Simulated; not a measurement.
Write the native input for the program that does the following.

* Task: relaxation of cell and atoms
* Functional: PBE
* Potentials or basis: built-in PAW
* Cutoff: 420 eV (not typed: the program's choice for these potentials)
* k mesh: 8 × 8 × 8
* Occupations: fermi-dirac, width 0.05 eV
* Spin: no spin polarisation
* Target pressure: 30 GPa
* Target pressure (GPa): 30

The system is PtSe.

```
Pt Se
1.0
     0.00000    2.79841    2.79841
     2.79841    0.00000    2.79841
     2.79841    2.79841    0.00000
Pt Se
1 1
Direct
  0.50000 0.50000 0.50000
  0.00000 0.00000 0.00000
```

The cell comes from a database or a generator and needn't be the stable form of this composition.

These files were run (other wordings do the same):

input.yaml

```yaml
crystal:
  lattice:
    - [0.0, 2.79841113, 2.79841113]
    - [2.79841113, 0.0, 2.79841113]
    - [2.79841113, 2.79841113, 0.0]
  atoms:
    - { symbol: Pt, position: [0.5, 0.5, 0.5] }
    - { symbol: Se, position: [0.0, 0.0, 0.0] }
hamiltonian:
  xc: pbe
  pseudopotentials: { kind: paw }
kpoints:
  mp_grid: { grid: [8, 8, 8] }
scf:
  occupations: { method: fermi_dirac, width: 0.05 }
output:
  forces: true
  stress: true
  eigenvalues: true
  write_density: true
  write_potential: true
  elf: true
  volumetric_format: npy
relax:
  f_tol: 0.01
  max_steps: 40
  cell: { stress_tol: 0.05, p_target: 30.0 }
```

Potentials or basis: built-in PAW.

Launch:

```bash
$ dft run input.yaml --threads 2 --pin off --max-ram 5632MiB --backend cpu --events-out ev --progress --plain --runs-dir out
```

Results of the run:

- Relaxed volume: 15.84 Å³/atom
- Relaxed cell: a = 3.551 Å, b = 3.551 Å, c = 3.551 Å, α = 60.00°, β = 60.00°, γ = 60.00°
- Space group after relaxing (to 0.05 Å): Fm-3m (No. 225)
- Energy change on relaxing (the enthalpy is what falls): +25.4 meV/atom
- Ionic steps: 6
- Pressure after relaxing: 30.0 GPa
- Band gap on the k mesh: none (metal or under the smearing width)

Caveat: the volume moved by over 15 %; the plane-wave basis is chosen anew once the cell has moved, so the energies of steps on either side of that aren't comparable.

Run time: 8 s on 2 threads of Intel(R) Xeon(R) Platinum 8375C CPU @ 2.90GHz (Ice Lake) (shared host), peak memory 0.41 GiB.
